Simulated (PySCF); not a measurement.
# [GeH3]− (SMILES [H][Ge-]([H])[H]): levels of theory compared

Wanted: a comparison of 6 runs (B2PLYP/STO-3G, M06-2X/STO-3G, UPBE0/STO-3G, UMP2/STO-3G, NEVPT2(2,2)/STO-3G, UCCSD(T)/STO-3G) of [GeH3]−. Input form: a Python script.

Program for the calculation: PySCF 2.14.0.

6 further runs of the same task are left out: 2 that didn't finish, 4 set aside as unsound or not needed.

### Step 1. The molecule

[GeH3]− has 4 atoms, charge -1, and is taken as a singlet. As SMILES, `[H][Ge-]([H])[H]`. The Ge1–H4 distance was set to 2.634 Å, away from the relaxed value. At this shape a bond of the SMILES string is far longer than usual.

Bond lengths: Ge1–H2 1.752 Å, Ge1–H3 1.754 Å. Angles: H2–Ge1–H3 89.1°. A long bond or contact: Ge1–H4 2.634 Å.

### Step 2. The energy at B2PLYP/STO-3G (run 1)

job.py

```python
from pyscf import gto, dft, mp

mol = gto.M(
    atom=[
    ('Ge', (0.357216, 0.620628, 1.277955)),
    ('H', (1.786686, 0.583368, 0.265515)),
    ('H', (-0.312724, 1.864298, 0.238225)),
    ('H', (-0.736970, -1.223820, -0.251850)),
],
    charge=-1,
    basis='sto-3g',
    max_memory=1860,
    verbose=3,
)

calc0 = dft.RKS(mol)
calc0.xc = '0.53*HF + 0.47*B88, 0.73*LYP'
calc0.grids.level = 5
calc0.conv_tol = 1e-10
calc0.kernel()
if not calc0.converged:
    calc0 = calc0.newton().run(calc0.mo_coeff, calc0.mo_occ)

pt = mp.MP2(calc0, frozen=9).run()
e_tot = calc0.e_tot + 0.27 * pt.e_corr
print('PT2 part  %.8f' % (0.27 * pt.e_corr))
print('E(%s) = %.9f' % ('B2PLYP', e_tot))
```

On the command line:

```
$ OMP_NUM_THREADS=1 python job.py
```

Standard output:

```text
converged SCF energy = -2054.12494991438
E(RMP2) = -2054.22337620553  E_corr = -0.0984262911539841
E(SCS-RMP2) = -2054.24149325245  E_corr = -0.116543338070649
PT2 part  -0.02657510
E(B2PLYP) = -2054.151525013
```

Wall time 2 s (1 thread of Arm Neoverse V2, shared host); peak memory 0.19 GiB.

### Step 3. The energy at M06-2X/STO-3G (run 2)

geometry.xyz

```xyz
4
GeH3
Ge     0.357216     0.620628     1.277955
H      1.786686     0.583368     0.265515
H     -0.312724     1.864298     0.238225
H     -0.736970    -1.223820    -0.251850
```

job.py

```python
from pyscf import gto, dft

mol = gto.Mole()
mol.atom = 'geometry.xyz'
mol.charge = -1
mol.spin = 0
mol.max_memory = 1860
mol.basis = 'sto-3g'
mol.verbose = 3
mol.build()

ks = dft.RKS(mol, xc='m06-2x')
ks.grids.level = 5
ks.conv_tol = 1e-10
ks.kernel()
if not ks.converged:
    ks = ks.newton().run(ks.mo_coeff, ks.mo_occ)

energy = ks.e_tot
print('E(%s) = %.9f' % ('M06-2X', energy))
```

On the command line:

```
$ OMP_NUM_THREADS=1 python job.py
```

Standard output:

```text
converged SCF energy = -2054.46305651738
E(M06-2X) = -2054.463056517
```

Wall time 3 s (1 thread of Arm Neoverse V2, shared host); peak memory 0.2 GiB.

Runs 3 to 4 aren't shown in full; the table further down has their settings and results.

### Step 4. The energy at NEVPT2(2,2)/STO-3G (run 5)

calc.py

```python
import numpy
from pyscf import gto, scf, mp, mcscf, mrpt

mol = gto.M(
    atom=[
    ('Ge', (0.357216, 0.620628, 1.277955)),
    ('H', (1.786686, 0.583368, 0.265515)),
    ('H', (-0.312724, 1.864298, 0.238225)),
    ('H', (-0.736970, -1.223820, -0.251850)),
],
    max_memory=1860,
    charge=-1,
    verbose=3,
    basis='sto-3g',
    spin=0,
)

mf = mol.RHF()
mf.conv_tol = 1e-10
mf.kernel()
if not mf.converged:
    mf = mf.newton().run(mf.mo_coeff, mf.mo_occ)

pt = mp.MP2(scf.addons.convert_to_uhf(mf)).run()
noons, natorbs = mcscf.addons.make_natural_orbitals(pt)
print('natural occupations', numpy.round(noons[:40], 4))
cas = mcscf.CASSCF(mf, 2, 2)
cas.fix_spin_(ss=0.0)
cas.natorb = True
cas.kernel(natorbs)
e_pt2 = mrpt.NEVPT(cas).kernel()
energy = cas.e_tot + e_pt2
print('Final energy', energy)
```

On the command line:

```
$ OMP_NUM_THREADS=1 python calc.py
```

Standard output:

```text
converged SCF energy = -2053.09225508505
E(UMP2) = -2053.15680361235  E_corr = -0.0645485272964458
E(SCS-UMP2) = -2053.1687326484  E_corr = -0.076477563351118
natural occupations [2.     2.     2.     2.     2.     2.     2.     2.     2.     1.9999
 1.9999 1.9999 1.9998 1.9998 1.9916 1.9815 1.9803 1.9266 0.079  0.0227
 0.019 ]
CASSCF energy = -2053.14555632002
CASCI E = -2053.14555632002  E(CI) = -0.396425067625842  S^2 = 0.0000000
Sr    (-1)',   E = 0.00000000000001
Si    (+1)',   E = -0.00000000000351
Sijrs (0)  ,   E = -0.02980237962135
Sijr  (+1) ,   E = -0.00057651788129
Srsi  (-1) ,   E = -0.00008221411372
Srs   (-2) ,   E = -0.00000727991175
Sij   (+2) ,   E = -0.00083717126969
Sir   (0)' ,   E = -0.00260490945168
Nevpt2 Energy = -0.033910472252982
Final energy -2053.17946679227
```

It took 0.62 s on 1 thread of Arm Neoverse V2, shared host; peak memory 0.12 GiB.

### Step 5. A single-point energy at UCCSD(T)/STO-3G (run 6)

run.py

```python
from pyscf import gto, scf, cc

mol = gto.Mole()
mol.atom = '''
Ge   0.357216   0.620628   1.277955
H    1.786686   0.583368   0.265515
H   -0.312724   1.864298   0.238225
H   -0.736970  -1.223820  -0.251850
'''
mol.verbose = 3
mol.basis = 'sto-3g'
mol.spin = 0
mol.charge = -1
mol.max_memory = 1860
mol.build()

mf = scf.UHF(mol)
mf.conv_tol = 1e-10
mf.kernel()
if not mf.converged:
    mf = mf.newton().run(mf.mo_coeff, mf.mo_occ)
for _ in range(3):
    mo, _, stable, _ = mf.stability(return_status=True)
    if stable:
        break
    mf.kernel(mf.make_rdm1(mo, mf.mo_occ))

mycc = cc.CCSD(mf, frozen=9)
mycc.kernel()
e_t = mycc.ccsd_t()
etot = mycc.e_tot + e_t
print(f'total energy: {etot:.8f} hartree')
```

On the command line:

```
$ OMP_NUM_THREADS=1 python run.py
```

Standard output:

```text
converged SCF energy = -2053.09225508505  <S^2> = 9.9056763e-11  2S+1 = 1
<class 'pyscf.scf.uhf.UHF'> wavefunction has an internal instability
converged SCF energy = -2053.12261658158  <S^2> = 0.71667001  2S+1 = 1.9663876
<class 'pyscf.scf.uhf.UHF'> wavefunction is stable in the internal stability analysis
E(UCCSD) = -2053.195505961485  E_corr = -0.07288937990369689
UCCSD(T) correction = -0.000742464992383184
total energy: -2053.19624843 hartree
```

Wall time 0.78 s (1 thread of Arm Neoverse V2, shared host); peak memory 0.12 GiB.

### Step 6. All runs side by side

```
run               level  frozen core orbitals  follow instability   energy (Eh)  HOMO energy (eV)  LUMO energy (eV)  HOMO–LUMO gap (eV)  wall time
  1       B2PLYP/STO-3G                     9                   –  -2054.151525              3.68             10.62                6.94        2 s
  2       M06-2X/STO-3G                     –                   –  -2054.463057              3.44             10.15                6.70        3 s
  3        UPBE0/STO-3G                     –                 yes  -2054.282998              5.37              9.56                4.19       14 s
  4         UMP2/STO-3G                     9                 yes  -2053.156084              3.13             14.27               11.14     0.64 s
  5  NEVPT2(2,2)/STO-3G                     –                   –  -2053.179467              2.46             12.82               10.36     0.62 s
  6     UCCSD(T)/STO-3G                     9                 yes  -2053.196248              3.13             14.27               11.14     0.78 s
```

### Step 7. Summary of results

| quantity | value |
| --- | --- |
| run 6: total energy | -2053.19625 Eh |
| run 6: HOMO energy (Hartree–Fock orbitals) | 3.13 eV |
| run 6: LUMO energy (Hartree–Fock orbitals) | 14.27 eV |
| run 6: HOMO–LUMO gap (to an unbound level, set by the basis) | 11.14 eV |
| run 6: correlation energy (9 core orbitals frozen) | -73.6 mEh |
| run 6: (T) correction | -0.74 mEh |
| run 6: ⟨S²⟩ of the reference determinant | 0.717 |
| run 6: T1 diagnostic | 0.071 |

In words: Over runs 1, 2, 3 the HOMO–LUMO gap runs from 4.19 eV (UPBE0/STO-3G) to 6.94 eV (B2PLYP/STO-3G). The empty levels of an anion lie above zero and hang on the basis. A double hybrid's value is that of its SCF part. Totals of different functionals can't be ranked against each other. In runs 1, 2, 3, 4, 5, 6 the HOMO lies above zero, so the outermost electron may be held by the basis alone. In runs 1, 2, 3, 4, 5, 6 the basis is minimal, so the values are rough. Spin contamination of the reference: run 4 ⟨S²⟩ = 0.72, run 6 ⟨S²⟩ = 0.72, run 3 ⟨S²⟩ = 0.21. Where it is this large, the reference is a mixture of spin states, and values that rest on it are in doubt. All runs together took 21 s, the longest 14 s.
